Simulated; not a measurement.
# C₂H₅BrSi: inputs that go wrong

3 inputs were typed for C₂H₅BrSi. Each is run as it stands; the log then has to tell whether the result can be used.

The runs use an electronic-structure code, Gaussian basis; the settings change from run to run.

## 1. The relaxed structure

An earlier PBE0-D4 in a triple-zeta def2 set relaxation fixed the geometry.

SMILES `BrC1C[SiH2]1`, 9 atoms, charge 0, spin multiplicity 1.

Atoms are counted from 1 here; the program's logs count them from 0.

Bond lengths: Br1–C2 1.921 Å, C2–C3 1.531 Å, C2–Si4 1.850 Å, C2–H5 1.084 Å, C3–Si4 1.854 Å, C3–H6 1.086 Å, C3–H7 1.086 Å, Si4–H8 1.478 Å, Si4–H9 1.475 Å. Angles: Br1–C2–C3 117.5°, Br1–C2–Si4 122.4°, Br1–C2–H5 109.4°, C3–C2–Si4 65.7°, C3–C2–H5 115.7°, Si4–C2–H5 119.9°, C2–C3–Si4 65.5°, C2–C3–H6 116.0°, C2–C3–H7 115.6°, Si4–C3–H6 122.4°, Si4–C3–H7 116.4°, H6–C3–H7 112.8°, C2–Si4–C3 48.8°, C2–Si4–H8 118.8°, C2–Si4–H9 118.3°, C3–Si4–H8 120.4°, C3–Si4–H9 118.2°, H8–Si4–H9 115.8°.

## 2. Attempt 1

in.yaml

```yaml
crystal:
  periodic: [false, false, false]
  atoms:
    - {symbol: Br, position_ang: [-2.315354, 0.394830, 0.844811]}
    - {symbol: C, position_ang: [-0.771507, 0.311419, -0.295129]}
    - {symbol: Xx, position_ang: [0.572356, 0.734697, 0.302952]}
    - {symbol: Si, position_ang: [0.472798, -1.052770, -0.179541]}
    - {symbol: H, position_ang: [-1.013157, 0.741072, -1.260268]}
    - {symbol: H, position_ang: [1.140957, 1.461103, -0.269186]}
    - {symbol: H, position_ang: [0.565423, 0.948776, 1.367187]}
    - {symbol: H, position_ang: [1.121658, -1.530312, -1.418441]}
    - {symbol: H, position_ang: [0.315325, -2.055115, 0.890514]}
basis:
  gaussian: {orbitals: aug-cc-pVTZ}
hamiltonian: {xc: {name: HF}}
correlation: {method: rpa}
```

Run with:

```
> dft run in.yaml --threads 4 --pin off --events-out ev --progress --plain --max-ram 10444MiB
```

Standard output:

```text
Error: YAML parse error: error: line 6 column 16: `Xx` is not an element symbol (H … Og, case-exact)
 --> <input>:6:16
  |
4 |     - {symbol: Br, position_ang: [-2.315354, 0.394830, 0.844811]}
5 |     - {symbol: C, position_ang: [-0.771507, 0.311419, -0.295129]}
6 |     - {symbol: Xx, position_ang: [0.572356, 0.734697, 0.302952]}
  |                ^ `Xx` is not an element symbol (H … Og, case-exact)
7 |     - {symbol: Si, position_ang: [0.472798, -1.052770, -0.179541]}
8 |     - {symbol: H, position_ang: [-1.013157, 0.741072, -1.260268]}
  |
```

It took 0.05 s on 4 threads of INTEL XEON PLATINUM 8581C at 2.30GHz, shared host.

**Diagnosis.** The program refused the input. An element symbol is wrong. Fix: correct the symbol.

## 3. Attempt 2

in.yaml

```yaml
crystal:
  periodic: [false, false, false]
  atoms:
    - {symbol: Br, position_ang: [-2.315354, 0.394830, 0.844811]}
    - {symbol: C, position_ang: [-0.771507, 0.311419, -0.295129]}
    - {symbol: C, position_ang: [0.572356, 0.734697, 0.302952]}
    - {symbol: Si, position_ang: [0.472798, -1.052770, -0.179541]}
    - {symbol: H, position_ang: [-1.013157, 0.741072, -1.260268]}
    - {symbol: H, position_ang: [1.140957, 1.461103, -0.269186]}
    - {symbol: H, position_ang: [0.565423, 0.948776, 1.367187]}
    - {symbol: H, position_ang: [1.121658, -1.530312, -1.418441]}
    - {symbol: H, position_ang: [0.315325, -2.055115, 0.890514]}
basis:
  gaussian: {orbitals: aug-cc-pVDZ}
magnetization: {spin_polarized: true, initial_magnetization: 0}
hamiltonian: {xc: {name: M06-2X}, dispersion: d4}
accuracy: high
output: {forces: true}
```

Launched as before.

Standard output:

```text
Error: YAML parse error: error: line 16 column 19: hamiltonian.xc: no functional is named "M06-2X"; the names, which are not case-sensitive, are SVWN5, SPW92, PBE, PBE0, PBEsol, revPBE, revPBE0, RPBE, rPW86-PBE, HSE06, wPBEh, LC-wPBE, HISS, HF, BLYP, B3LYP, B3LYP5, BHLYP, CAM-B3LYP, r2SCAN, r2SCANh, r2SCAN0, r2SCAN50, B97, wB97, wB97X, wB97X-V, B97M-V, wB97M-V, B2PLYP, B2GP-PLYP, PBE0-DH, PBE-QIDH
  --> <input>:16:19
   |
14 |   gaussian: {orbitals: aug-cc-pVDZ}
15 | magnetization: {spin_polarized: true, initial_magnetization: 0}
16 | hamiltonian: {xc: {name: M06-2X}, dispersion: d4}
   |                   ^ hamiltonian.xc: no functional is named "M06-2X"; the names, which are not case-sensitive, are SVWN5, SPW92, PBE, PBE0, PBEsol, revPBE, revPBE0, RPBE, rPW86-PBE, HSE06, wPBEh, LC-wPBE, HISS, HF, BLYP, B3LYP, B3LYP5, BHLYP, CAM-B3LYP, r2SCAN, r2SCANh, r2SCAN0, r2SCAN50, B97, wB97, wB97X, wB97X-V, B97M-V, wB97M-V, B2PLYP, B2GP-PLYP, PBE0-DH, PBE-QIDH
17 | accuracy: high
18 | output: {forces: true}
   |
```

It took 0.05 s on 4 threads of INTEL XEON PLATINUM 8581C at 2.30GHz, shared host.

What is wrong: The program refused the input. The method's name isn't one that the program takes here. To mend it, name a functional that the program knows.

## 4. Attempt 3

in.yaml

```yaml
crystal:
  periodic: [false, false, false]
  atoms:
    - {symbol: Br, position_ang: [-2.095534, 0.162301, 0.763262]}
    - {symbol: C, position_ang: [-0.722241, 0.436515, -0.484262]}
    - {symbol: C, position_ang: [0.544444, 0.914939, 0.282707]}
    - {symbol: Si, position_ang: [0.331702, -1.046195, -0.166937]}
    - {symbol: H, position_ang: [-0.946541, 0.631700, -1.371377]}
    - {symbol: H, position_ang: [0.960868, 1.333915, -0.259387]}
    - {symbol: H, position_ang: [0.472615, 1.160042, 1.416028]}
    - {symbol: H, position_ang: [1.083387, -1.642020, -1.490811]}
    - {symbol: H, position_ang: [0.424421, -1.769129, 0.964092]}
basis:
  gaussian: {orbitals: def2-TZVPD}
magnetization: {spin_polarized: true, initial_magnetization: 2}
hamiltonian: {xc: {name: TPSS}}
accuracy: high
output: {forces: true}
```

Launched as before.

Standard output:

```text
Error: YAML parse error: error: line 16 column 19: hamiltonian.xc: no functional is named "TPSS"; the names, which are not case-sensitive, are SVWN5, SPW92, PBE, PBE0, PBEsol, revPBE, revPBE0, RPBE, rPW86-PBE, HSE06, wPBEh, LC-wPBE, HISS, HF, BLYP, B3LYP, B3LYP5, BHLYP, CAM-B3LYP, r2SCAN, r2SCANh, r2SCAN0, r2SCAN50, B97, wB97, wB97X, wB97X-V, B97M-V, wB97M-V, B2PLYP, B2GP-PLYP, PBE0-DH, PBE-QIDH
  --> <input>:16:19
   |
14 |   gaussian: {orbitals: def2-TZVPD}
15 | magnetization: {spin_polarized: true, initial_magnetization: 2}
16 | hamiltonian: {xc: {name: TPSS}}
   |                   ^ hamiltonian.xc: no functional is named "TPSS"; the names, which are not case-sensitive, are SVWN5, SPW92, PBE, PBE0, PBEsol, revPBE, revPBE0, RPBE, rPW86-PBE, HSE06, wPBEh, LC-wPBE, HISS, HF, BLYP, B3LYP, B3LYP5, BHLYP, CAM-B3LYP, r2SCAN, r2SCANh, r2SCAN0, r2SCAN50, B97, wB97, wB97X, wB97X-V, B97M-V, wB97M-V, B2PLYP, B2GP-PLYP, PBE0-DH, PBE-QIDH
17 | accuracy: high
18 | output: {forces: true}
   |
```

Wall time 0.05 s (4 threads of INTEL XEON PLATINUM 8581C at 2.30GHz, shared host).

What is wrong: The program refused the input. The method's name isn't one that the program takes here. It also asks for charge 0 and multiplicity 3, another species or state than the molecule above. Its coordinates are also moved off the relaxed structure (shortest distance 0.80 Å, against 1.08 Å), and have to be restored too. To mend it, name a functional that the program knows, and set charge and spin to those of the species named.

## 5. Summary

```
attempt               level    ended                                                    cause    time
      1     RPA/aug-cc-pVTZ  refused                               an element symbol is wrong  0.05 s
      2  M06-2X/aug-cc-pVDZ  refused  the method's name isn't one that the program takes here  0.05 s
      3     TPSS/def2-TZVPD  refused  the method's name isn't one that the program takes here  0.05 s
```

In words: 3 refused. A refusal costs next to no computing time.

Hardware for the timed runs behind this: 4 threads of Intel Xeon Platinum 8581C. The machines were shared with other jobs. The program was a development build.
